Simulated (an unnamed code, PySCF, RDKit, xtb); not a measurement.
# Isomers of AlSi2H6OF3, a sample narrowed down, part 3 of 3

Which of a sample of isomers of AlSi2H6OF3 is the most stable in the gas at 298.15 K, and what are its properties? The sample is small against all isomers, and the most stable one of this formula need not be in it.

xtb, the unnamed code and PySCF; isolated molecules. The steps go on from the part before.

## Step 18: The anion at the same geometry (PBE0/def2-SVPD)

The input, input.yaml:

```yaml
crystal:
  periodic: [false, false, false]
  atoms:
    - {symbol: Al, position_ang: [-2.053221, -0.829852, -1.382938]}
    - {symbol: F, position_ang: [-1.378296, 0.110006, -2.594794]}
    - {symbol: F, position_ang: [-2.274771, -2.435868, -1.741037]}
    - {symbol: F, position_ang: [-3.186198, -0.138534, -0.360057]}
    - {symbol: O, position_ang: [-0.588104, -0.670817, -0.178529]}
    - {symbol: Si, position_ang: [-1.037094, -0.492942, 1.494571]}
    - {symbol: Si, position_ang: [0.924362, -0.237653, -0.924694]}
    - {symbol: H, position_ang: [0.227998, -0.748047, 2.236427]}
    - {symbol: H, position_ang: [-2.049318, -1.533833, 1.778475]}
    - {symbol: H, position_ang: [-1.502511, 0.894915, 1.724492]}
    - {symbol: H, position_ang: [1.085739, -1.117270, -2.103227]}
    - {symbol: H, position_ang: [0.910330, 1.210669, -1.237662]}
    - {symbol: H, position_ang: [1.941841, -0.535730, 0.120072]}
basis:
  gaussian: {orbitals: def2-SVPD}
total_charge: -1
magnetization: {spin_polarized: true, initial_magnetization: 1}
hamiltonian: {xc: {name: PBE0}}
scf: {lower_state_search: "off"}
```

Launch:

```bash
$ dft run input.yaml --threads 2 --pin off --max-ram 6090MiB --events-out events.jsonl --progress --plain --runs-dir runs
```

Log, cut to the lines that bear on the results:

```text
Warning: RAYON_NUM_THREADS=2 ignored (pool sized by the plan → 2); use --threads N
Functional definition: PBE0
  name "PBE0"
[...]
1859 factors; their error is unknown
[...]
mean field -32622.27442605 eV, -1198.8464729857 hartree, gradient 3.9e-6 eV, S^2 0.752395; 0 other end points of the search recorded, 0 dependent functions left out
reference -32622.27448679 eV, -1198.8464752176 hartree; 42, 41 occupied and 170, 171 virtual orbitals, 1859 factors
Total energy: -32622.27448679 eV, -1198.8464752176 hartree
Checks for a lower state left out: stability, starts, cluster_reference, orbital_swaps, neighbouring_geometries, increment
```

Wall time 6.6 s (2 threads of Intel Xeon 6975P-C (Granite Rapids), shared host); peak memory 0.91 GiB.

Parent less the species with the added electron: -0.07 eV. In this basis the extra electron isn't bound at this geometry, so the number hangs on the basis; a diffuse state bound by the dipole can't be described by it.

## Step 19: The triplet at the same geometry (PBE0/def2-SVPD)

input.yaml, as its differences from that of step 18:

```diff
@@ -17,6 +17,8 @@
 basis:
-  gaussian: {orbitals: def2-SVPD}
-total_charge: -1
-magnetization: {spin_polarized: true, initial_magnetization: 1}
-hamiltonian: {xc: {name: PBE0}}
-scf: {lower_state_search: "off"}
+  gaussian:
+    orbitals: def2-SVPD
+magnetization:
+  spin_polarized: true
+  initial_magnetization: 2
+hamiltonian:
+  xc: {name: PBE0}
```

Launch:

```bash
$ dft run input.yaml --threads 2 --pin off --max-ram 6090MiB --events-out events.jsonl --progress --plain --runs-dir runs
```

Log, cut to the lines that bear on the results:

```text
Warning: RAYON_NUM_THREADS=2 ignored (pool sized by the plan → 2); use --threads N
[... 2 set-up lines as earlier in the session ...]
[...]
1859 factors; their error is unknown
[...]
mean field -32615.37255882 eV, -1198.5928340429 hartree, gradient 2.5e-6 eV, S^2 2.006778; 7 other end points of the search recorded, 0 dependent functions left out
reference -32615.37261538 eV, -1198.5928361215 hartree; 42, 40 occupied and 170, 172 virtual orbitals, 1859 factors
Total energy: -32615.37261538 eV, -1198.5928361215 hartree
```

Run time: 41 s. Hardware: 2 threads of Intel Xeon 6975P-C (Granite Rapids), shared host; peak memory 1.6 GiB.

It lies 6.97 eV above the singlet.

## Step 20: What came out

What follows sums up all 3 parts.

```
                                           quantity                                                                                                                             value
                             lowest structure found                                                                                     [F][Al-]([F])([F])[O+]([SiH3])[SiH3], singlet
                                      next finalist                                                           [F][AlH]1[F][SiH2]([F])[O]1[SiH3] ‡, singlet, 10.1 kcal/mol higher in G
          share at equilibrium, among the finalists                                                                                                                           100.0 %
                                             funnel  68 starts, 59 minima at GFN2-xTB from these starts (63 with those found later), 9 screening runs, 2 rescued, 3 relaxed, 3 ranked
                     dipole moment (PBE0/def2-SVPD)                                                                                                                            5.16 D
                       HOMO energy (PBE0/def2-SVPD)                                                                                                                         -10.05 eV
                       LUMO energy (PBE0/def2-SVPD)                                                                                                                          -1.38 eV
                     HOMO–LUMO gap (PBE0/def2-SVPD)                                                                                                                           8.67 eV
         lowest excitation (TD-CAM-B3LYP/def2-SVPD)                                                                                                               7.60 eV (f = 0.000)
       strongest of the states computed, same level                                                                                                               9.07 eV (f = 0.056)
lowest triplet excitation, same level, Tamm-Dancoff                                                                                                                           7.15 eV
                         vertical ionisation energy                                                                                                                          11.95 eV
                         vertical electron affinity                                                                                -0.07 eV (unbound: the value depends on the basis)
                      vertical triplet less singlet                                                                                                                          +6.97 eV
```

`[F][Al-]([F])([F])[O+]([SiH3])[SiH3]` comes out lowest. The margin of 10.1 kcal/mol over the next finalist is beyond the usual error of the last level; it says nothing of structures that weren't ranked. PBE0-D4/def2-SVP, HF/def2-SVP and MP2/def2-SVP already put its bonding pattern lowest among the structures in one piece. The winner is a donor-acceptor adduct; its parts set free weren't ranked, and entropy favours them in the gas. Lowest found is not proven lowest: the search is finite, and each finalist counts with one conformer. The lowest isomer need not be the one that is made and kept in a bottle, which depends on barriers.

‡ marks the bonded skeleton alone, with all bonds drawn single: no Lewis structure was assigned that passes a check against the bond lengths.
